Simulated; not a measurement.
# C6H7N (1-cyclopentenecarbonitrile): BHLYP/6-31G(d) (spherical functions)

What is the energy change on altering one bond length of C6H7N (1-cyclopentenecarbonitrile) at BHLYP/6-31G* (spherical functions)? 

The calculation is run with an electronic-structure code.

38 further runs of the same task are left out: 38 set aside as unsound or not needed. Runs told in other sessions of the task aren't counted.

**1. The molecule**

The species is C6H7N (14 atoms), meant as a singlet with charge 0. As SMILES, `N#CC1=CCCC1`. The coordinates come from a PBE0-D4/def2-TZVP relaxation. This is one conformer, not always the lowest.

Bond lengths: N1–C2 1.153 Å, C2–C3 1.418 Å, C3–C4 1.335 Å, C4–C5 1.494 Å, C5–C6 1.537 Å, C3–C7 1.508 Å, C6–C7 1.536 Å, C4–H8 1.083 Å, C5–H9 1.093 Å, C5–H10 1.098 Å, C6–H11 1.092 Å, C6–H12 1.090 Å, C7–H13 1.092 Å, C7–H14 1.096 Å. Some angles: N1–C2–C3 178.2°, C2–C3–C4 125.2°, C2–C3–C7 122.7°, C4–C3–C7 112.1°, C3–C4–C5 111.5°, C4–C5–C6 103.3°, C5–C6–C7 105.7°, C3–C7–C6 102.4°, C3–C4–H8 124.4°, C5–C4–H8 124.0°.

**2. The energy at BHLYP/6-31G(d) (spherical functions)**

File input.yaml:

```yaml
basis:
  gaussian:
    orbitals: 6-31G_st_-spherical.json
crystal:
  periodic: [false, false, false]
  atoms:
    - symbol: N
      position_ang: [-2.784540, -1.158910, 1.980690]
    - symbol: C
      position_ang: [-1.876520, -0.851440, 1.340520]
    - symbol: C
      position_ang: [-0.769580, -0.430920, 0.559820]
    - symbol: C
      position_ang: [0.062540, -1.243800, -0.095510]
    - symbol: C
      position_ang: [1.155860, -0.480100, -0.769560]
    - symbol: C
      position_ang: [0.660610, 0.974080, -0.709850]
    - symbol: C
      position_ang: [-0.364610, 1.016320, 0.432900]
    - symbol: H
      position_ang: [-0.016590, -2.323870, -0.104290]
    - symbol: H
      position_ang: [1.343980, -0.824430, -1.789770]
    - symbol: H
      position_ang: [2.095820, -0.620230, -0.219900]
    - symbol: H
      position_ang: [0.160840, 1.220660, -1.649340]
    - symbol: H
      position_ang: [1.470280, 1.691410, -0.573410]
    - symbol: H
      position_ang: [-1.212850, 1.670460, 0.221800]
    - symbol: H
      position_ang: [0.074790, 1.360770, 1.375890]
output: {orbitals: {seedname: orbitals}}
total_charge: 0
accuracy: high
hamiltonian:
  xc: {name: BHLYP}
```

The basis set 6-31G* is read from a file made from the Basis Set Exchange's data (not shown).

Run with:

```
$ dft run input.yaml --threads 1 --pin off --max-ram 3480MiB --events-out events.jsonl --progress --plain --runs-dir runs
```

Standard output:

```text
Warning: RAYON_NUM_THREADS=1 ignored (pool sized by the plan → 1); use --threads N
Functional definition: BHLYP
  name "BHLYP"
  parameter a = 0.5
  exchange = (1 - a)*b88_x + a*exact_x
  correlation = lyp_c
2797 factors; integrals over basis functions are off by at most 4.3e-9 eV
mean field evaluation 1: about -7814.5064 eV, gradient 4.6e1 eV
mean field evaluation 2: about -7813.8236 eV, gradient 5.2e1 eV
mean field evaluation 4: about -7819.4348 eV, gradient 3.3e0 eV
mean field evaluation 8: about -7820.3168 eV, gradient 2.8e-1 eV
mean field evaluation 16: about -7820.3172 eV, gradient 1.1e-4 eV
mean field -7820.31718264 eV, -287.3913556608 hartree, gradient 3.7e-8 eV, S^2 0.000000; 0 other end points of the search recorded, 0 dependent functions left out
reference -7820.31720784 eV, -287.3913565865 hartree; 25, 25 occupied and 87, 87 virtual orbitals, 2797 factors
Total energy: -7820.31720784 eV, -287.3913565865 hartree
```

Wall time 20 s (1 thread of Arm Neoverse V2, shared host); peak memory 0.47 GiB.

**3. The distorted shape at the same level**

File job.yaml:

```yaml
crystal:
  periodic: [false, false, false]
  atoms:
    - {symbol: "N", position_ang: [-2.689584, 0.137173, 1.991226]}
    - {symbol: C, position_ang: [-1.781564, 0.444643, 1.351056]}
    - {symbol: C, position_ang: [-0.674624, 0.865163, 0.570356]}
    - {symbol: C, position_ang: [0.157496, 0.052283, -0.084974]}
    - {symbol: C, position_ang: [1.250816, 0.815983, -0.759024]}
    - {symbol: C, position_ang: [0.755566, 2.270163, -0.699314]}
    - {symbol: C, position_ang: [-0.269654, 2.312403, 0.443436]}
    - {symbol: H, position_ang: [-0.016590, -2.323870, -0.104290]}
    - {symbol: H, position_ang: [1.438936, 0.471653, -1.779234]}
    - {symbol: H, position_ang: [2.190776, 0.675853, -0.209364]}
    - {symbol: H, position_ang: [0.255796, 2.516743, -1.638804]}
    - {symbol: H, position_ang: [1.565236, 2.987493, -0.562874]}
    - {symbol: H, position_ang: [-1.117894, 2.966543, 0.232336]}
    - {symbol: H, position_ang: [0.169746, 2.656853, 1.386426]}
basis:
  gaussian:
    orbitals: 6-31G_st_-spherical.json
hamiltonian:
  xc: {name: BHLYP}
accuracy: high
output: {orbitals: {seedname: orbitals}}
```

The basis set 6-31G* is read from a file made from the Basis Set Exchange's data (not shown).

Run with:

```
$ dft run job.yaml --threads 1 --pin off --max-ram 3480MiB --events-out events.jsonl --progress --plain --runs-dir runs
```

Standard output:

```text
Warning: RAYON_NUM_THREADS=1 ignored (pool sized by the plan → 1); use --threads N
Functional definition: BHLYP
  name "BHLYP"
  parameter a = 0.5
  exchange = (1 - a)*b88_x + a*exact_x
  correlation = lyp_c
2803 factors; integrals over basis functions are off by at most 3.8e-9 eV
mean field evaluation 1: about -7807.3618 eV, gradient 4.9e1 eV
mean field evaluation 2: about -7803.9373 eV, gradient 6.2e1 eV
mean field evaluation 4: about -7814.5500 eV, gradient 6.7e0 eV
mean field evaluation 8: about -7814.6733 eV, gradient 1.5e-1 eV
mean field evaluation 16: about -7814.6734 eV, gradient 1.1e-4 eV
mean field -7814.67342052 eV, -287.1839512283 hartree, gradient 5.0e-8 eV, S^2 0.000000; 0 other end points of the search recorded, 0 dependent functions left out
reference -7814.67344797 eV, -287.1839522369 hartree; 25, 25 occupied and 87, 87 virtual orbitals, 2803 factors
Total energy: -7814.67344797 eV, -287.1839522369 hartree
```

It took 17 s on 1 thread of Arm Neoverse V2, shared host; peak memory 0.47 GiB.

**4. Outcome**

Level: BHLYP/6-31G* (spherical functions).

| quantity | value |
| --- | --- |
| first shape: total energy | -287.39136 Eh |
| first shape: HOMO energy | -8.28 eV |
| first shape: LUMO energy | 0.30 eV |
| first shape: HOMO–LUMO gap | 8.58 eV |
| distorted shape: total energy | -287.18395 Eh |
| distorted shape: HOMO energy | -8.50 eV |
| distorted shape: LUMO energy | -2.66 eV |
| distorted shape: HOMO–LUMO gap | 5.85 eV |
| energy change with the C4–H8 bond stretched from 1.083 to 2.383 Å | 5.644 eV |

What this shows: With the C4–H8 bond stretched from 1.083 to 2.383 Å the energy rises by 5.64 eV (130 kcal/mol). The first shape isn't relaxed at this level, so the change isn't measured from a minimum. A restricted reference can't describe the breaking bond well at this length.
